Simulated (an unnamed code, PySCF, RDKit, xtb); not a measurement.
# Isomers of CH4O2SW, a sample narrowed down

Which of a sample of isomers of CH4O2SW is the most stable in the gas at 298.15 K, and what are its properties? The sample is small against all isomers, and the most stable one of this formula need not be in it. One structure proposed beforehand is put among the starts (marked given), to see whether the search confirms or beats it.

Plan: many cheap relaxations first (GFN2-xTB), then density-functional screening, relaxation at PBE0-D4/def2-SVP, vibrations (at GFN2-xTB) and a final energy. The numbers are computed, not measured.

1 further run of the same task is left out (set aside as unsound or not needed).

**1. Possible bonding patterns**

Isomers were drawn by moving bonds and hydrogen atoms under normal valences; this is a sample, not all of them. O–O, O–halogen and N–halogen bonds and N–N–N chains are not drawn. That gives 1 candidate.

| label | SMILES | spin |
| --- | --- | --- |
| c571 | [CH3][W](=[O])([OH])=[S] | singlet |

Candidates are built by distance geometry, with a force field where one applies, in up to four conformers (letters a to d). 6 more come from a given structure, shaken or with two atoms exchanged.

**2. Cheap relaxation of all starts**

All 10 starts are relaxed the same way. One of them, c571c (drawn by moving bonds, embedded by distance geometry), in full:

start.xyz reads:

```xyz
9
c571c
C     -0.302183    -0.202073     1.469889
O      3.196901    -1.241418     0.407172
O      0.434410    -2.270815    -1.300271
S      1.735660     1.155277    -1.677097
W      1.489651    -0.814246    -0.049600
H     -0.839178     0.686950     0.924349
H     -1.010593    -1.036470     1.390220
H     -0.175985     0.133839     2.482987
H     -0.265997    -2.968569    -1.229873
```

Run with:

```sh
$ xtb start.xyz --gfn 2 --opt
```

Log (excerpt; [...] marks lines left out):

```text
* xtb version 6.7.1
[...]
          :  # basis functions                  36          :
[...]
          :  # electrons                        32          :
[...]
          :  Hamiltonian                  GFN2-xTB          :
[...]
          :  net charge                          0          :
          :  unpaired electrons                  0          :
[...]
   *** convergence criteria satisfied after 46 iterations ***
[...]
   *** GEOMETRY OPTIMIZATION CONVERGED AFTER 41 ITERATIONS ***
[...]
   *** convergence criteria satisfied after 4 iterations ***
[...]
         ::                     SUMMARY                     ::
         :::::::::::::::::::::::::::::::::::::::::::::::::::::
         :: total energy             -18.062300328918 Eh    ::
         :: gradient norm              0.000587449198 Eh/a0 ::
         :: HOMO-LUMO gap              2.270319555433 eV    ::
         ::.................................................::
         :: SCC energy               -18.174425414908 Eh    ::
         :: -> isotropic ES            0.000715606940 Eh    ::
         :: -> anisotropic ES          0.001257414218 Eh    ::
         :: -> anisotropic XC          0.001658620494 Eh    ::
         :: -> dispersion             -0.006364132557 Eh    ::
         :: repulsion energy           0.112125085990 Eh    ::
         :: add. restraining           0.000000000000 Eh    ::
         :: total charge              -0.000000000000 e     ::
         :::::::::::::::::::::::::::::::::::::::::::::::::::::
[...]
        16        2.0000           -0.3707370             -10.0883 (HOMO)
        17                         -0.2873043              -7.8179 (LUMO)
[...]
     #   Z          covCN         q      C6AA      α(0)
     1   6          3.685    -0.232    25.379     7.212
     2   8          0.830    -0.499    23.785     6.538
     3   8          1.633    -0.459    22.040     6.337
     4  16          0.947    -0.380   155.702    21.105
     5  74          3.523     0.958   404.715    44.370
     6   1          0.922     0.090     1.878     2.143
     7   1          0.923     0.085     1.931     2.173
     8   1          0.922     0.106     1.729     2.056
     9   1          0.805     0.332     0.633     1.250
[...]
     #   Z sym  total        # sym  WBO       # sym  WBO       # sym  WBO
 ---------------------------------------------------------------------------
     1   6      3.915 --     5      1.050     7      0.909     6      0.899
                             8      0.895
     2   8      2.387 --     5      2.137     4      0.123
     3   8      2.288 --     5      1.259     9      0.831
     4  16      2.473 --     5      2.172     2      0.123
     5  74      6.895 --     4      2.172     2      2.137     3      1.259
                             1      1.050
     6   1      0.992 --     1      0.899
     7   1      0.993 --     1      0.909
     8   1      0.989 --     1      0.895
     9   1      0.890 --     3      0.831
 ---------------------------------------------------------------------------
[...]
molecular dipole:
                 x           y           z       tot (Debye)
 q only:       -1.829      -0.947       0.043
   full:       -2.286      -2.213      -0.107       8.092
molecular quadrupole (traceless):
[...]
          | TOTAL ENERGY              -18.062300328918 Eh   |
          | GRADIENT NORM               0.000587449198 Eh/α |
          | HOMO-LUMO GAP               2.270319555433 eV   |
           -------------------------------------------------
[...]
```

**3. Distinct minima at GFN2-xTB**

10 of the 10 relaxations converged; 5 ended on a minimum already found. 5 distinct structures remain:

| label | start | SMILES after | spin | energy (kcal/mol) | note |
| --- | --- | --- | --- | --- | --- |
| c571c | drawn | [CH3][W](=[O])([OH])=[S] | singlet | 0.0 |  |
| c503 | altered | [CH3][W]([O])([OH])[S] ‡ | triplet | 50.4 |  |
| c938 | altered | [CH3][W]([O])([OH])[S] ‡ | triplet | 50.6 |  |
| c714 | altered | [CH3][W]([O])([OH])[S] ‡ | triplet | 50.6 |  |
| c765 | altered | [OH2].[OH][WH]1[C][S]1 ‡ | singlet | 72.8 | loosely bound |

‡ marks the bonded skeleton alone, with all bonds drawn single: no Lewis structure was assigned that passes a check against the bond lengths.

GFN2-xTB has no spin polarisation, so it can't rank spin states and is rough for open shells.

**4. Single points on the low minima**

A choice of the minima (the low ones first, few conformers of a pattern, up to a cap) and the lowest that fell apart get a single point at r2SCAN-D4/def2-SVP on the tight-binding geometry. The first, c571c:

input.yaml reads:

```yaml
crystal:
  periodic: [false, false, false]
  atoms:
    - {symbol: C, position_ang: [-0.188921, -0.186327, 1.288101]}
    - {symbol: O, position_ang: [2.563678, -1.301024, 0.789945]}
    - {symbol: O, position_ang: [0.345387, -2.133112, -1.199769]}
    - {symbol: S, position_ang: [1.707787, 0.944260, -1.261327]}
    - {symbol: W, position_ang: [1.258630, -0.913256, -0.193943]}
    - {symbol: H, position_ang: [-1.082756, 0.270718, 0.825112]}
    - {symbol: H, position_ang: [-0.551908, -0.984890, 1.959640]}
    - {symbol: H, position_ang: [0.243588, 0.589950, 1.946451]}
    - {symbol: H, position_ang: [-0.032799, -2.843844, -1.736434]}
basis:
  gaussian: {orbitals: def2-SVP}
hamiltonian: {xc: r2scan, dispersion: d4}
scf: {lower_state_search: off}
output: {orbitals: {seedname: orbitals}}
```

Run with:

```sh
$ dft run input.yaml --threads 2 --pin off --max-ram 5220MiB --events-out events.jsonl --progress --plain --runs-dir runs
```

Log (excerpt; [...] marks lines left out):

```text
Warning: RAYON_NUM_THREADS=2 ignored (pool sized by the plan → 2); use --threads N
Functional definition: r2SCAN
  name "r2SCAN"
[...]
1188 factors; their error is unknown
[...]
mean field -17851.64006603 eV, -656.0356721503 hartree, gradient 7.3e-6 eV, S^2 0.000000; 0 other end points of the search recorded, 0 dependent functions left out
reference -17851.64008736 eV, -656.0356729343 hartree; 28, 28 occupied and 84, 84 virtual orbitals, 1188 factors
Total energy: -17851.69571325 eV, -656.0377171481 hartree
Checks for a lower state left out: stability, starts, cluster_reference, orbital_swaps, neighbouring_geometries, increment
```

Run time: 2.5 s. Hardware: 2 threads of Arm Neoverse V2, shared host; peak memory 0.14 GiB.

Relative energies in kcal/mol, each column from its lowest structure that stays in one piece:

| label | SMILES | spin | GFN2-xTB | r2SCAN-D4/def2-SVP |
| --- | --- | --- | --- | --- |
| c571c | [CH3][W](=[O])([OH])=[S] | singlet | 0.0 | 0.0 |
| c938 | [CH3][W]([O])([OH])[S] ‡ | triplet | 50.6 | 62.6 |
| c503 | [CH3][W]([O])([OH])[S] ‡ | triplet | 50.4 | 65.1 |
| c765 | [OH2].[OH][WH]1[C][S]1 ‡ | singlet | 72.8 | 134.0 |
| c765t | [OH2].[OH][WH]1[C][S]1 ‡ | triplet | – | 142.9 |

‡ marks the bonded skeleton alone, with all bonds drawn single: no Lewis structure was assigned that passes a check against the bond lengths.

**5. Refinement at PBE0-D4/def2-SVP**

3 candidates are relaxed at PBE0-D4/def2-SVP (chosen among the lowest in one piece, with other spins of them). The first, c571c:

input.yaml: that of step 4 with these lines changed.

```diff
@@ -13,5 +13,10 @@
 basis:
-  gaussian: {orbitals: def2-SVP}
-hamiltonian: {xc: r2scan, dispersion: d4}
-scf: {lower_state_search: off}
-output: {orbitals: {seedname: orbitals}}
+  gaussian:
+    orbitals: def2-SVP
+hamiltonian:
+  xc: {name: PBE0}
+  dispersion: d4
+scf:
+  lower_state_search: off
+relax:
+  f_tol: 0.006
```

Run with:

```sh
$ dft run input.yaml --threads 2 --pin off --max-ram 5220MiB --events-out events.jsonl --progress --plain --runs-dir runs
```

Log (excerpt; [...] marks lines left out):

```text
Warning: RAYON_NUM_THREADS=2 ignored (pool sized by the plan → 2); use --threads N
[...]
Functional definition: PBE0
  name "PBE0"
[...]
1179 factors; integrals over basis functions are off by at most 2.3e-4 eV
[...]
mean field -17843.84135576 eV, -655.7490748340 hartree, gradient 3.7e-6 eV, S^2 0.000000; 0 other end points of the search recorded, 0 dependent functions left out
[...]
reference -17843.84140306 eV, -655.7490765722 hartree; 28, 28 occupied and 84, 84 virtual orbitals, 1179 factors
relax step   1: F+E_penalty+E_count = -17844.04325135 eV  Δ(F+E_penalty+E_count) = +0.000e0 eV  max|allowed force component| = 3.333e0 eV/Å  Δτ_max = 0.0000 Å  (18 SCF iters, accepted)
[...]
relax step   5: F+E_penalty+E_count = -17844.29481506 eV  Δ(F+E_penalty+E_count) = -1.050e-2 eV  max|allowed force component| = 2.433e-1 eV/Å  Δτ_max = 0.0413 Å  (23 SCF iters, accepted)
[...]
Atom 0 at    -0.192799    -0.153005     1.304809 Å, force     0.001576    -0.000558     0.000960 eV/Å
Atom 1 at     2.498752    -1.366194     0.819569 Å, force     0.000899     0.000364     0.000652 eV/Å
Atom 2 at     0.357075    -2.348593    -1.005077 Å, force     0.000335    -0.000909    -0.000200 eV/Å
Atom 3 at     1.651715     0.762983    -1.354663 Å, force     0.000357    -0.000856     0.000623 eV/Å
Atom 4 at     1.156507    -0.906693    -0.113781 Å, force    -0.002638     0.002073     0.000145 eV/Å
Atom 5 at    -1.097893     0.232728     0.808675 Å, force     0.000158     0.000064    -0.000413 eV/Å
Atom 6 at    -0.466374    -0.975333     1.988666 Å, force    -0.000065    -0.000020    -0.000309 eV/Å
Atom 7 at     0.262445     0.657177     1.894936 Å, force    -0.000149    -0.000153    -0.000779 eV/Å
Atom 8 at     0.093259    -2.460595    -1.925358 Å, force    -0.000473    -0.000007    -0.000679 eV/Å
Dipole moment:    -0.690908    -0.219130    -0.162194 e Å
Checks for a lower state left out: stability, starts, cluster_reference, orbital_swaps, neighbouring_geometries, increment
```

It took 41 s on 2 threads of Arm Neoverse V2, shared host; peak memory 0.23 GiB.

Energy change by step (eV): 0.0000, -0.1760, -0.2298, -0.2411, -0.2516, -0.2660, -0.2693, -0.2915, -0.2867, -0.3069, -0.3099, -0.3118, -0.3120, -0.3120, -0.3123, -0.3123.

After the run. Bond lengths: C1–W5 2.098 Å, O2–W5 1.698 Å, O3–W5 1.874 Å, S4–W5 2.138 Å, C1–H6 1.102 Å, C1–H7 1.104 Å, C1–H8 1.101 Å, O3–H9 0.964 Å. Some angles: C1–W5–O2 103.5°, C1–W5–O3 108.9°, C1–W5–S4 105.1°, O2–W5–O3 113.0°, O2–W5–S4 110.3°, O3–W5–S4 115.1°, W5–C1–H6 110.5°, W5–C1–H7 108.1°, W5–C1–H8 111.2°, W5–O3–H9 131.3°.

**6. The relaxed candidates**

| label | spin | r2SCAN-D4/def2-SVP (kcal/mol) | PBE0-D4/def2-SVP, relaxed (kcal/mol) | time | note |
| --- | --- | --- | --- | --- | --- |
| c571c | singlet | 0.0 | 0.0 | 41 s |  |
| c938 | triplet | 62.6 | 52.7 | 1.8 min |  |
| c503 | triplet | 65.1 | 52.7 | 2 min | same minimum as c938 |

c571c: Bond lengths: C1–W5 2.098 Å, O2–W5 1.698 Å, O3–W5 1.874 Å, S4–W5 2.138 Å, C1–H6 1.102 Å, C1–H7 1.104 Å, C1–H8 1.101 Å, O3–H9 0.964 Å. Some angles: C1–W5–O2 103.5°, C1–W5–O3 108.9°, C1–W5–S4 105.1°, O2–W5–O3 113.0°, O2–W5–S4 110.3°, O3–W5–S4 115.1°, W5–C1–H6 110.5°, W5–C1–H7 108.1°, W5–C1–H8 111.2°, W5–O3–H9 131.3°.

c938: Bond lengths: C1–W5 2.104 Å, O2–W5 1.697 Å, O3–W5 1.898 Å, S4–W5 2.359 Å, C1–H6 1.104 Å, C1–H7 1.101 Å, C1–H8 1.105 Å, O3–H9 0.963 Å. Some angles: C1–W5–O2 101.1°, C1–W5–O3 102.7°, C1–W5–S4 101.2°, O2–W5–O3 131.6°, O2–W5–S4 104.1°, O3–W5–S4 111.7°, W5–C1–H6 111.9°, W5–C1–H7 112.0°, W5–C1–H8 107.2°, W5–O3–H9 134.1°.

c503: Bond lengths: C1–W5 2.104 Å, O2–W5 1.697 Å, O3–W5 1.898 Å, S4–W5 2.359 Å, C1–H6 1.105 Å, C1–H7 1.101 Å, C1–H8 1.104 Å, O3–H9 0.963 Å. Some angles: C1–W5–O2 101.1°, C1–W5–O3 102.7°, C1–W5–S4 101.1°, O2–W5–O3 131.6°, O2–W5–S4 104.1°, O3–W5–S4 111.7°, W5–C1–H6 107.2°, W5–C1–H7 112.0°, W5–C1–H8 111.9°, W5–O3–H9 134.0°.

**7. Harmonic analysis of the finalists**

The lowest few in one piece go on as finalists. In this search the thermal terms come from GFN2-xTB at its own nearest minimum. The first, c571c:

start.xyz reads:

```xyz
9
c571c
C     -0.192799    -0.153005     1.304809
O      2.498752    -1.366194     0.819569
O      0.357075    -2.348593    -1.005077
S      1.651715     0.762983    -1.354663
W      1.156507    -0.906693    -0.113781
H     -1.097893     0.232728     0.808675
H     -0.466374    -0.975333     1.988666
H      0.262445     0.657177     1.894936
H      0.093259    -2.460595    -1.925358
```

Run with:

```sh
$ xtb start.xyz --gfn 2 --ohess tight
```

Log (excerpt; [...] marks lines left out):

```text
* xtb version 6.7.1
[...]
          :  # basis functions                  36          :
[...]
          :  # electrons                        32          :
[...]
          :  Hamiltonian                  GFN2-xTB          :
[...]
          :  net charge                          0          :
          :  unpaired electrons                  0          :
[...]
   *** convergence criteria satisfied after 26 iterations ***
[...]
   *** GEOMETRY OPTIMIZATION CONVERGED AFTER 27 ITERATIONS ***
[...]
   *** convergence criteria satisfied after 4 iterations ***
[...]
         ::                     SUMMARY                     ::
         :::::::::::::::::::::::::::::::::::::::::::::::::::::
         :: total energy             -18.062292414084 Eh    ::
         :: gradient norm              0.000318275496 Eh/a0 ::
         :: HOMO-LUMO gap              2.266307210511 eV    ::
         ::.................................................::
         :: SCC energy               -18.174632352123 Eh    ::
         :: -> isotropic ES            0.000810458069 Eh    ::
         :: -> anisotropic ES          0.001263675136 Eh    ::
         :: -> anisotropic XC          0.001648901000 Eh    ::
         :: -> dispersion             -0.006364807826 Eh    ::
         :: repulsion energy           0.112339938039 Eh    ::
         :: add. restraining           0.000000000000 Eh    ::
         :: total charge               0.000000000000 e     ::
         :::::::::::::::::::::::::::::::::::::::::::::::::::::
[...]
        16        2.0000           -0.3707405             -10.0884 (HOMO)
        17                         -0.2874563              -7.8221 (LUMO)
[...]
molecular dipole:
                 x           y           z       tot (Debye)
 q only:       -1.854      -0.907       0.014
   full:       -2.338      -2.162      -0.152       8.104
molecular quadrupole (traceless):
[...]
          | TOTAL ENERGY              -18.062292414011 Eh   |
          | TOTAL ENTHALPY            -18.003694349936 Eh   |
          | TOTAL FREE ENERGY         -18.047341130371 Eh   |
          | GRADIENT NORM               0.000318136017 Eh/α |
[...]
```

**8. Thermal terms of the finalists**

As xtb prints them, at 298.15 K, with its own treatment of low modes:

| label | SMILES | spin | lowest mode (cm⁻¹) | zero-point (kcal/mol) | G − E (kcal/mol) |
| --- | --- | --- | --- | --- | --- |
| c571c | [CH3][W](=[O])([OH])=[S] | singlet | 81 | 30.9 | 9.4 |
| c938 | [CH3][W]([O])([OH])[S] ‡ | triplet | 20 | 31.0 | 9.0 |

‡ marks the bonded skeleton alone, with all bonds drawn single: no Lewis structure was assigned that passes a check against the bond lengths.

**9. Last filter: a higher level**

Each finalist gets a single point at CCSD(T)/def2-SVP + MP2/def2-TZVPP - MP2/def2-SVP.

c571c, CCSD(T)/def2-SVP:

input.yaml reads:

```yaml
crystal:
  periodic: [false, false, false]
  atoms:
    - {symbol: C, position_ang: [-0.192799, -0.153005, 1.304809]}
    - {symbol: O, position_ang: [2.498752, -1.366194, 0.819569]}
    - {symbol: O, position_ang: [0.357075, -2.348593, -1.005077]}
    - {symbol: S, position_ang: [1.651715, 0.762983, -1.354663]}
    - {symbol: W, position_ang: [1.156507, -0.906693, -0.113781]}
    - {symbol: H, position_ang: [-1.097893, 0.232728, 0.808675]}
    - {symbol: H, position_ang: [-0.466374, -0.975333, 1.988666]}
    - {symbol: H, position_ang: [0.262445, 0.657177, 1.894936]}
    - {symbol: H, position_ang: [0.093259, -2.460595, -1.925358]}
basis:
  gaussian: {orbitals: def2-SVP}
correlation: {method: ccsd_t, frozen_orbitals: {O: 1, W: 0, H: 0, S: 5, C: 1}}
```

Run with:

```sh
$ dft run input.yaml --threads 2 --pin off --max-ram 5220MiB --events-out events.jsonl --progress --plain --runs-dir runs
```

Log (excerpt; [...] marks lines left out):

```text
Warning: RAYON_NUM_THREADS=2 ignored (pool sized by the plan → 2); use --threads N
Functional definition: HF
  name "HF"
[...]
1086 factors; integrals over basis functions are off by at most 8.5e-4 eV
[...]
mean field -17786.68759636 eV, -653.6487129162 hartree, gradient 2.8e-6 eV, S^2 0.000000; 0 other end points of the search recorded, 0 dependent functions left out
8 core orbitals not correlated: weight in the atoms' cores, before any rotation towards them, 1.000 or more for the frozen orbitals, at most 0.000 for the correlated occupied ones
reference -17786.68759636 eV, -653.6487129162 hartree; 20, 20 occupied and 84, 84 virtual orbitals, 1086 factors
second order -28.51029858 eV of doubles, -0.00000000 eV of singles
cycle   1  -25.82937689 eV  change     2.7e0 eV  update   2.8e-1
[...]
cycle  14  -27.63650424 eV  change    1.6e-5 eV  update   5.9e-6
perturbative correction -1.37885155 eV, -0.0506718598 hartree
Total energy: -17815.70295214 eV, -654.7150075739 hartree
```

Run time: 21 s. Hardware: 2 threads of Arm Neoverse V2, shared host; peak memory 0.65 GiB.

**10. c571c at MP2/def2-TZVPP**

input.yaml: that of step 9 with these lines changed.

```diff
@@ -13,3 +13,3 @@
 basis:
-  gaussian: {orbitals: def2-SVP}
-correlation: {method: ccsd_t, frozen_orbitals: {O: 1, W: 0, H: 0, S: 5, C: 1}}
+  gaussian: {orbitals: def2-TZVPP}
+correlation: {method: mp2, frozen_orbitals: {O: 1, W: 0, H: 0, S: 5, C: 1}}
```

Run with:

```sh
$ dft run input.yaml --threads 2 --pin off --max-ram 5220MiB --events-out events.jsonl --progress --plain --runs-dir runs
```

Log:

```text
Warning: RAYON_NUM_THREADS=2 ignored (pool sized by the plan → 2); use --threads N
[... 2 set-up lines as earlier in the session ...]
  exchange = exact_x
  correlation = 0
1531 factors; integrals over basis functions are off by at most 8.2e-4 eV
mean field evaluation 1: about -17787.8602 eV, gradient 7.1e1 eV
mean field evaluation 2: about -17788.1716 eV, gradient 7.1e1 eV
mean field evaluation 4: about -17797.5202 eV, gradient 1.1e1 eV
mean field evaluation 8: about -17797.8300 eV, gradient 1.2e0 eV
mean field evaluation 16: about -17797.8363 eV, gradient 1.6e-6 eV
mean field -17797.83627583 eV, -654.0584193302 hartree, gradient 1.8e-6 eV, S^2 0.000000; 1 other end points of the search recorded, 0 dependent functions left out
8 core orbitals not correlated: weight in the atoms' cores, before any rotation towards them, 1.000 or more for the frozen orbitals, at most 0.000 for the correlated occupied ones
reference -17797.83627583 eV, -654.0584193302 hartree; 20, 20 occupied and 219, 219 virtual orbitals, 1531 factors
second order -36.78447018 eV of doubles, -0.00000000 eV of singles
Total energy: -17834.62074601 eV, -655.4102236759 hartree
```

Wall time 6.9 s (2 threads of Arm Neoverse V2, shared host); peak memory 0.62 GiB.

[end of part 1 of 2]
